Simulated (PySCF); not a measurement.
# UHF/cc-pVTZ run of GeH3 (SMILES [GeH3])

Aim: the vertical ionisation energy of GeH3 at UHF/cc-pVTZ, from 2 runs. Input form: a Python script.

Program for the calculation: PySCF 2.14.0.

### Step 1. The molecule

The species is GeH3 (4 atoms), meant as a doublet with charge 0. SMILES: `[GeH3]`. Geometry: relaxed at PBE0-D4/def2-TZVP.

Bond lengths: Ge1–H2 1.539 Å, Ge1–H3 1.539 Å, Ge1–H4 1.539 Å. Angles: H2–Ge1–H3 111.1°, H2–Ge1–H4 111.1°, H3–Ge1–H4 111.1°.

### Step 2. A single-point energy at UHF/cc-pVTZ

The input, input.xyz:

```xyz
4
GeH3
Ge     0.214600    -0.125900    -0.249400
H      1.055000     0.109600     1.018300
H     -0.882800    -1.175900    -0.000100
H     -0.386800     1.192200    -0.768800
```

The input, calc.py:

```python
# [GeH3]
from pyscf import gto, scf

mol = gto.Mole()
mol.atom = 'input.xyz'
mol.spin = 1
mol.max_memory = 1860
mol.basis = 'cc-pvtz'
mol.verbose = 3
mol.charge = 0
mol.build()

mf = scf.UHF(mol)
mf.conv_tol = 1e-10
mf.kernel()
if not mf.converged:
    mf = mf.newton().run(mf.mo_coeff, mf.mo_occ)

energy = mf.e_tot
print('Final energy', energy)
```

Run with:

```console
$ OMP_NUM_THREADS=1 python calc.py
```

The program printed:

```text
converged SCF energy = -2077.10829182838  <S^2> = 0.75491016  2S+1 = 2.0049041
Final energy -2077.108291828384
```

Run time: 2.4 s. Hardware: 1 thread of Intel Xeon Platinum 8488C (Sapphire Rapids), shared host; peak memory 0.15 GiB.

### Step 3. The singlet cation at the same level

The input, calc.py:

```python
from pyscf import gto

mol = gto.M(
    atom=[
    ('Ge', (0.214600, -0.125900, -0.249400)),
    ('H', (1.055000, 0.109600, 1.018300)),
    ('H', (-0.882800, -1.175900, -0.000100)),
    ('H', (-0.386800, 1.192200, -0.768800)),
],
    basis='cc-pvtz',
    charge=1,
    max_memory=1860,
    verbose=4,
)

calc0 = mol.RHF()
calc0.conv_tol = 1e-10
calc0.kernel()
if not calc0.converged:
    calc0 = calc0.newton().run(calc0.mo_coeff, calc0.mo_occ)

e_final = calc0.e_tot
print('E = %.10f Eh' % e_final)
```

Run with:

```console
$ OMP_NUM_THREADS=1 python calc.py
```

The program printed:

```text
PySCF version 2.14.0

[INPUT] num. atoms = 4
[INPUT] num. electrons = 34
[INPUT] charge = 1
[INPUT] spin (= nelec alpha-beta = 2S) = 0
[INPUT] symmetry False subgroup None
[INPUT] Mole.unit = angstrom
[INPUT] Symbol           X                Y                Z      unit          X                Y                Z       unit  Magmom
[INPUT]  1 Ge     0.214600000000  -0.125900000000  -0.249400000000 AA    0.405535226332  -0.237916519083  -0.471297695467 Bohr   0.0
[INPUT]  2 H      1.055000000000   0.109600000000   1.018300000000 AA    1.993661061416   0.207113983252   1.924308112645 Bohr   0.0
[INPUT]  3 H     -0.882800000000  -1.175900000000  -0.000100000000 AA   -1.668250222766  -2.222128949876  -0.000188972612 Bohr   0.0
[INPUT]  4 H     -0.386800000000   1.192200000000  -0.768800000000 AA   -0.730946064982   2.252931485706  -1.452821444566 Bohr   0.0

nuclear repulsion = 33.6320928610683
number of shells = 28
number of NR pGTOs = 159
number of NR cGTOs = 85
basis = cc-pvtz
ecp = {}

******** <class 'pyscf.scf.hf.RHF'> ********
method = RHF
initial guess = minao
damping factor = 0
level_shift factor = 0
DIIS = <class 'pyscf.scf.diis.CDIIS'>
diis_start_cycle = 1
diis_space = 8
diis_damp = 0
SCF conv_tol = 1e-10
SCF conv_tol_grad = None
SCF max_cycles = 50
direct_scf = True
direct_scf_tol = 1e-13
Set gradient conv threshold to 1e-05
Initial guess from minao.
init E= -2076.20074315644
  HOMO = -0.38332263984257  LUMO = -0.120070230274838  gap/eV = 7.16346
cycle= 1 E= -2076.75701496012  delta_E= -0.556  |g|= 0.349  |ddm|= 1.23
  HOMO = -0.770726471650353  LUMO = -0.334003031311039  gap/eV = 11.88385
cycle= 2 E= -2076.80015588508  delta_E= -0.0431  |g|= 0.164  |ddm|= 0.38
  HOMO = -0.74528296507779  LUMO = -0.292893186232233  gap/eV = 12.31015
cycle= 3 E= -2076.80345312745  delta_E= -0.0033  |g|= 0.0286  |ddm|= 0.127
  HOMO = -0.736809306264641  LUMO = -0.279308419073849  gap/eV = 12.44923
cycle= 4 E= -2076.8037420093  delta_E= -0.000289  |g|= 0.00517  |ddm|= 0.0386
  HOMO = -0.736997276944071  LUMO = -0.279895696790378  gap/eV = 12.43837
cycle= 5 E= -2076.80375321674  delta_E= -1.12e-05  |g|= 0.00046  |ddm|= 0.00806
  HOMO = -0.737169684485487  LUMO = -0.280003430013661  gap/eV = 12.44013
cycle= 6 E= -2076.80375333114  delta_E= -1.14e-07  |g|= 7.72e-05  |ddm|= 0.000682
  HOMO = -0.737172952808996  LUMO = -0.280018508425021  gap/eV = 12.43981
cycle= 7 E= -2076.80375333483  delta_E= -3.7e-09  |g|= 1.43e-05  |ddm|= 0.000107
  HOMO = -0.73717408220083  LUMO = -0.280018571953957  gap/eV = 12.43984
cycle= 8 E= -2076.80375333497  delta_E= -1.33e-10  |g|= 2.07e-06  |ddm|= 2.17e-05
  HOMO = -0.737173691668195  LUMO = -0.280018485828945  gap/eV = 12.43983
cycle= 9 E= -2076.80375333499  delta_E= -1.91e-11  |g|= 1.9e-07  |ddm|= 2.81e-06
  HOMO = -0.737173673044167  LUMO = -0.280018460425622  gap/eV = 12.43983
Extra cycle  E= -2076.80375333499  delta_E= -5.46e-12  |g|= 6.3e-08  |ddm|= 3.57e-07
converged SCF energy = -2076.80375333499
E = -2076.8037533350 Eh
```

It took 2.1 s on 1 thread of Intel Xeon Platinum 8488C (Sapphire Rapids), shared host; peak memory 0.17 GiB.

### Step 4. Summary of results

Level: UHF/cc-pVTZ.

```
                                          quantity           value
                        doublet GeH3: total energy  -2077.10829 Eh
                       doublet GeH3: dipole moment          0.06 D
  doublet GeH3: HOMO energy (highest over α and β)        -8.98 eV
   doublet GeH3: LUMO energy (lowest over α and β)         0.91 eV
                                doublet GeH3: ⟨S²⟩           0.755
                      singlet cation: total energy  -2076.80375 Eh
                       singlet cation: HOMO energy       -20.06 eV
                       singlet cation: LUMO energy        -7.62 eV
                     singlet cation: HOMO–LUMO gap        12.44 eV
vertical ionisation energy (to the singlet cation)        8.287 eV
```

**Reading.** Removing an electron at fixed nuclei costs 8.29 eV (191 kcal/mol). Mulliken charges (doublet GeH3) run from -0.09 on H2 to +0.26 on Ge1; they depend strongly on the basis.
